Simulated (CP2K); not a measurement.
# B2NH4F+ (SMILES B[NH+]BF): levels of theory compared

Aim: a comparison of 3 runs (GFN2-xTB, PM6, GFN1-xTB) of B2NH4F+. 

Program for the calculation: CP2K 2026.2.

2 further runs of the same task are left out: 2 that didn't finish.

### 1 The system as given

B2NH4F+ has 8 atoms, charge +1, and is taken as a doublet. SMILES: `B[NH+]BF`. Geometry: relaxed at GFN2-xTB. This is one conformer, not always the lowest.

Bond lengths: B1–N2 1.359 Å, N2–B3 1.469 Å, B3–F4 1.286 Å, B1–H5 1.182 Å, B1–H6 1.184 Å, N2–H7 1.016 Å, B3–H8 1.174 Å. Angles: B1–N2–B3 125.2°, N2–B3–F4 119.9°, B1–N2–H7 121.8°, B3–N2–H7 112.9°, N2–B1–H5 129.2°, N2–B1–H6 122.3°, N2–B3–H8 119.7°, F4–B3–H8 120.4°, H5–B1–H6 108.5°.

### 2 The energy at GFN2-xTB (run 1)

File molecule.xyz:

```xyz
8

B     -0.098040     1.143820    -0.443180
N      0.091320     0.162730     0.477900
B      0.050600    -1.279150     0.200640
F      0.058410    -1.698200    -1.015040
H     -0.514680     1.062870    -1.546260
H      0.173270     2.276210    -0.226370
H      0.246380     0.373010     1.460050
H     -0.007260    -2.041290     1.092260
```

File qs.inp:

```
&GLOBAL
  PROJECT qs
  RUN_TYPE ENERGY
  PRINT_LEVEL MEDIUM
&END GLOBAL

&FORCE_EVAL
  METHOD QS
  &DFT
    CHARGE 1
    MULTIPLICITY 2
    UNRESTRICTED_KOHN_SHAM T
    &QS
      METHOD XTB
      EPS_DEFAULT 1.0E-10
      &XTB
        GFN_TYPE TBLITE
        &TBLITE
          METHOD GFN2
        &END TBLITE
        CHECK_ATOMIC_CHARGES F
      &END XTB
    &END QS
    &POISSON
      PERIODIC NONE
      POISSON_SOLVER ANALYTIC
    &END POISSON
    &SCF
      SCF_GUESS ATOMIC
      EPS_SCF 1.0E-08
      MAX_SCF 150
      ADDED_MOS 4
      MAX_DIIS 12
      &DIAGONALIZATION
        ALGORITHM STANDARD
      &END DIAGONALIZATION
      &MIXING
        METHOD DIRECT_P_MIXING
        ALPHA 0.4
      &END MIXING
      &SMEAR ON
        METHOD FERMI_DIRAC
        ELECTRONIC_TEMPERATURE [K] 300
      &END SMEAR
    &END SCF
    &PRINT
      &MOMENTS
        PERIODIC F
        REFERENCE COM
        MAX_MOMENT 1
      &END MOMENTS
      &MO ON
        ENERGIES T
        OCCUPATION_NUMBERS T
        NDIGITS 6
        &EACH
          QS_SCF 0
        &END EACH
        ADD_LAST NUMERIC
      &END MO
      &HIRSHFELD OFF
      &END HIRSHFELD
    &END PRINT
  &END DFT
  &SUBSYS
    &CELL
      ABC [angstrom] 12.8 16.3 15
      PERIODIC NONE
    &END CELL
    &TOPOLOGY
      COORD_FILE_NAME molecule.xyz
      COORD_FILE_FORMAT XYZ
      &CENTER_COORDINATES
      &END CENTER_COORDINATES
    &END TOPOLOGY
  &END SUBSYS
&END FORCE_EVAL
```

Launch:

```bash
$ OMP_NUM_THREADS=1 cp2k.psmp qs.inp > qs.out
```

Output:

```text
CP2K| version string:                                       CP2K version 2026.2
[...]
 GLOBAL| Method name                                                        CP2K
[...]
 GLOBAL| Run type                                                         ENERGY
[...]
                             - Atoms:                                          8
[...]
                             - Spherical basis functions:                     20
[...]
 Number of electrons:                                                         11
[...]
  *** SCF run converged in    27 steps ***
[...]
  Fermi energy:                                                -0.64779047331496
[...]
 TB_DIPOLE| Moment [Debye]         -0.19485095       4.85910699       2.16904600
 TB_DIPOLE| Derivative [a.u.]       0.00000000       0.00000000       0.00000000
[...]
 ENERGY| Total FORCE_EVAL ( QS ) energy [hartree]            -11.736644761740303
[...]
```

It took 0.38 s on 1 thread of Arm Neoverse V1, shared host.

### 3 A single-point energy at PM6 (run 2)

File run.inp:

```
&GLOBAL
  PROJECT_NAME run
  RUN_TYPE ENERGY
  PRINT_LEVEL MEDIUM
&END
&FORCE_EVAL
  METHOD QS
  &DFT
    CHARGE 1
    MULTIPLICITY 2
    UNRESTRICTED_KOHN_SHAM T
    &QS
      METHOD PM6
      EPS_DEFAULT 1.0E-10
      &SE
        &COULOMB
          CUTOFF [angstrom] 50
          RC_RANGE [angstrom] 0
        &END
        &EXCHANGE
          CUTOFF [angstrom] 50
          RC_RANGE [angstrom] 0
        &END
      &END
    &END
    &POISSON
      PERIODIC NONE
      POISSON_SOLVER ANALYTIC
    &END
    &SCF
      SCF_GUESS ATOMIC
      EPS_SCF 1.0E-09
      MAX_SCF 150
      &DIAGONALIZATION
        ALGORITHM STANDARD
      &END
      &MIXING
        METHOD DIRECT_P_MIXING
        ALPHA 0.4
      &END
    &END
    &PRINT
      &MOMENTS
        PERIODIC F
        REFERENCE COM
        MAX_MOMENT 1
      &END
      &MO ON
        ENERGIES T
        OCCUPATION_NUMBERS T
        NDIGITS 6
        &EACH
          QS_SCF 0
        &END
        ADD_LAST NUMERIC
      &END
      &HIRSHFELD OFF
      &END
    &END
  &END
  &SUBSYS
    &CELL
      ABC 12.8 16.3 15
      PERIODIC NONE
    &END
    &COORD
      UNIT bohr
      B     -0.1852687     2.1615065    -0.8374888
      N      0.1725698     0.3075151     0.9031001
      B      0.0956201    -2.4172432     0.3791546
      F      0.1103789    -3.2091329    -1.9181476
      H     -0.9726042     2.0085332    -2.9220079
      H      0.3274328     4.3014135    -0.4277773
      H      0.4655907     0.7048867     2.7590946
      H     -0.0137194    -3.8574790     2.0640723
    &END
    &TOPOLOGY
      &CENTER_COORDINATES
      &END
    &END
  &END
&END
```

Launch:

```bash
$ OMP_NUM_THREADS=1 cp2k.psmp -i run.inp > run.out 2>&1
```

Output:

```text
CP2K| version string:                                       CP2K version 2026.2
[...]
 GLOBAL| Method name                                                        CP2K
[...]
 GLOBAL| Run type                                                         ENERGY
[...]
                             - Atoms:                                          8
[...]
                             - Spherical basis functions:                     20
[...]
 Number of electrons:                                                         11
[...]
     1 P_Mix/Diag. 0.40E+00    0.0     0.39798390       -24.5671923879 -2.46E+01
[...]
    88 DIIS/Diag.  0.54E-09    0.0     9.6285E-10       -29.7021955656  2.49E-14
  *** SCF run converged in    88 steps ***
  Core-core repulsion energy [eV]:                           1161.53313715720651
  Core Hamiltonian energy [eV]:                             -1308.19485037366780
  Two-electron integral energy [eV]:                        -1323.15226340257709
  Electronic energy [eV]:                                   -1969.77098207495646
  Total energy [eV]:                                         -808.23784491774973
  Atomic reference energy [eV]:                               813.69596223339977
  Heat of formation [kcal/mol]:                               125.86718540209884
[...]
 SE_DIPOLE| Moment [Debye]          0.29444745      -6.28868575      -1.82948621
 SE_DIPOLE| Derivative [a.u.]       0.00000000       0.00000000       0.00000000
 ENERGY| Total FORCE_EVAL ( QS ) energy [hartree]            -29.702195565589118
[...]
```

Wall time 0.46 s (1 thread of Arm Neoverse V1, shared host).

### 4 Energy and forces at GFN1-xTB (run 3)

molecule.xyz is that of step 2.

File qs.inp:

```
&global
 project_name qs
 run_type ENERGY_FORCE
 print_level MEDIUM
&end

&force_eval
 method QUICKSTEP
 &dft
  charge 1
  multiplicity 2
  spin_polarized T
  &qs
   method XTB
   eps_default 1.0E-10
   &xtb
    gfn_type 1
    check_atomic_charges F
   &end
  &end
  &poisson
   periodic NONE
   poisson_solver ANALYTIC
  &end
  # self-consistent field
  &scf
   scf_guess ATOMIC
   eps_scf 1.0E-07
   max_scf 30
   &ot
    minimizer DIIS
    preconditioner FULL_ALL
   &end
   &outer_scf
    eps_scf 1.0E-07
    max_scf 8
   &end
  &end
  &print
   &moments
    periodic F
    reference COM
    max_moment 1
   &end
   &mo_cubes
    nlumo 1
    nhomo -1
    write_cube F
   &end
   &hirshfeld OFF
   &end
  &end
 &end
 &subsys
  &cell
   abc 16.8 20.3 19
   periodic NONE
  &end
  &topology
   coord_file_name molecule.xyz
   coord_file_format XYZ
   &center_coordinates
   &end
  &end
 &end
 # extra output
 &print
  &forces ON
  &end
 &end
&end
```

Launch:

```bash
$ OMP_NUM_THREADS=1 cp2k.psmp -i qs.inp > qs.out 2>&1
```

Output:

```text
CP2K| version string:                                       CP2K version 2026.2
[...]
 GLOBAL| Method name                                                        CP2K
[...]
 GLOBAL| Run type                                                   ENERGY_FORCE
[...]
                             - Atoms:                                          8
[...]
                             - Spherical basis functions:                     24
[...]
 Number of electrons:                                                         11
[...]
     1 OT DIIS     0.15E+00    0.0     0.05315310       -12.6891770830 -1.27E+01
[...]
    19 OT DIIS     0.15E+00    0.0     0.00000005       -12.7875957289 -1.75E-12
  *** SCF run converged in    19 steps ***
[...]
 TB_DIPOLE| Moment [Debye]         -0.17473315       4.14687962       2.54825157
 TB_DIPOLE| Derivative [a.u.]       0.00000000       0.00000000       0.00000000
[...]
 ENERGY| Total FORCE_EVAL ( QS ) energy [hartree]            -12.787595728866506
 FORCES| Atomic forces [hartree/bohr]
 FORCES|   Atom     x               y               z               |f|
 FORCES|      1 -3.77969158E-03  2.60792579E-03 -8.38928242E-03   9.56385930E-03
 FORCES|      2  4.84372703E-03 -4.90018549E-03  1.49102514E-02   1.64252582E-02
 FORCES|      3  1.20294621E-03  2.77738902E-03  8.34023810E-03   8.87245969E-03
 FORCES|      4 -9.88374390E-06 -2.82041020E-03 -1.30834239E-02   1.33839752E-02
 FORCES|      5 -2.95055165E-03 -1.49706007E-03 -4.59800570E-03   5.66468007E-03
 FORCES|      6  3.71760054E-03  6.35889068E-03  2.87534682E-03   7.90719064E-03
 FORCES|      7 -2.29476044E-03 -1.03069238E-03 -3.51718826E-03   4.32421849E-03
 FORCES|      8 -7.29386371E-04 -1.49585735E-03  3.46206394E-03   3.84128630E-03
 FORCES| Sum     4.98732999E-18  9.23740251E-17 -3.29597460E-16
 FORCES| Total atomic force                                       3.42333638E-16
[...]
```

Run time: 0.71 s. Hardware: 1 thread of Arm Neoverse V1, shared host.

### 5 The series

```csv
run,level,SCF convergence threshold,added orbitals,energy (Eh),HOMO energy (eV),wall time
1,GFN2-xTB,1e-08,4,-11.736645,-17.83,0.38 s
2,PM6,1e-09,0,-29.702196,-17.06,0.46 s
3,GFN1-xTB,1e-07,–,-12.787596,-18.50,0.71 s
```

### 6 Summary of results

| quantity | value |
| --- | --- |
| run 3: total energy | -12.78760 Eh |
| run 3: HOMO energy (highest over α and β) | -18.50 eV |
| run 3: dispersion energy | -4.41 kJ/mol |
| run 3: largest force on an atom | 0.845 eV/Å |

In words: Force-field and semi-empirical energies have zeros of their own, so their totals don't compare. All runs together took 1.6 s, the longest 0.71 s.
